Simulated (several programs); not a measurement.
**Many methods on one cell: PbOS (Janus 1T monolayer)**

PbOS as a Janus 1T monolayer, relaxed with r2SCAN in the unnamed code, was computed with several methods. In-plane lattice: a = 3.601 Å, b = 3.601 Å, γ = 120.0°; thickness between the outer nuclei 2.53 Å. Pb is surrounded by 3 O at 2.28 Å and 3 S at 2.61 Å; O is surrounded by 3 Pb at 2.28 Å; S is surrounded by 3 Pb at 2.61 Å. (Calculated; spin-unpolarised; the phase may be known or hypothetical.)

```
Pb O S
1.0
     3.60086    0.00000    0.00000
    -1.80043    3.11844    0.00000
     0.00000    0.00000   29.36589
Pb O S
1 1 1
Direct
  0.00000 0.00000 0.31370
  0.33333 0.66667 0.34595
  0.66667 0.33333 0.25979
```
Two periodic directions, a and b.

Gaps and times are for a single point on this cell. Times are rough, from shared hosts (Arm Neoverse V1; Arm Neoverse V2). PM6 (MOPAC), PM7 (MOPAC), GFN1-xTB (tblite), GFN2-xTB (tblite) treat a cluster of cells at its zone centre, which samples few k points: where these miss a band edge, the gap comes out too large for that reason alone. Gaps from k meshes are read at a limited set of points (mesh, symmetry points, PBE's band edges), so each method's own least gap may be somewhat smaller. xTB and the PM methods were fitted mostly to molecules, and can miss a solid's gap by electronvolts. Minimal bases can be far off for gaps. Times of the plane-wave ladder aren't listed, since it ran on unlike processors and cards. GLLB-SC's gap includes the derivative discontinuity. d marks a direct gap, i an indirect one (no mark: not told apart), a dash a value that wasn't computed or didn't pass its checks.

| method | kind | gap (eV) | atoms computed | processor time |
| --- | --- | --- | --- | --- |
| PM7 (MOPAC) | semi-empirical | 5.42 | cluster | – |
| PM6 (MOPAC) | semi-empirical | 4.50 | cluster | – |
| GFN1-xTB (tblite) | tight binding | 0.91 | cluster | – |
| GFN2-xTB (tblite) | tight binding | 0.16 | cluster | – |
| light PBE (260 eV and a coarse mesh) | light plane-wave | 0.21 d | 3 | 4.8 s |
| PBE/single zeta (GPAW) | small basis | 0.28 d | 3 | – |
| LDA | semilocal | 0.14 d | 3 | – |
| PBE | semilocal | 0.24 d | 3 | – |
| r2SCAN | semilocal | 0.44 d | 3 | – |
| GLLB-SC (GPAW) | model potential | 0.90 | 3 | – |
| PBE+SOC | semilocal | 0.23 d | 3 | – |
| LC-ωPBE | hybrid | 5.34 d | 3 | – |
| HSE06 | hybrid | 0.92 d | 3 | – |
| PBE0 | hybrid | 1.59 d | 3 | – |
| Hartree-Fock | exact exchange | 6.43 d | 3 | – |
| HSE06+SOC | hybrid | 0.87 d | 3 | – |

Against HSE06 (0.92 eV) and with closed or daggered gaps left aside, the nearest gap at the points sampled is that of GFN1-xTB (tblite) (-0.01 eV) and the farthest that of Hartree-Fock (+5.51 eV). HSE06 is only a yardstick of convenience, and nearness to it can be luck.

Only the rows marked +SOC include spin-orbit coupling.
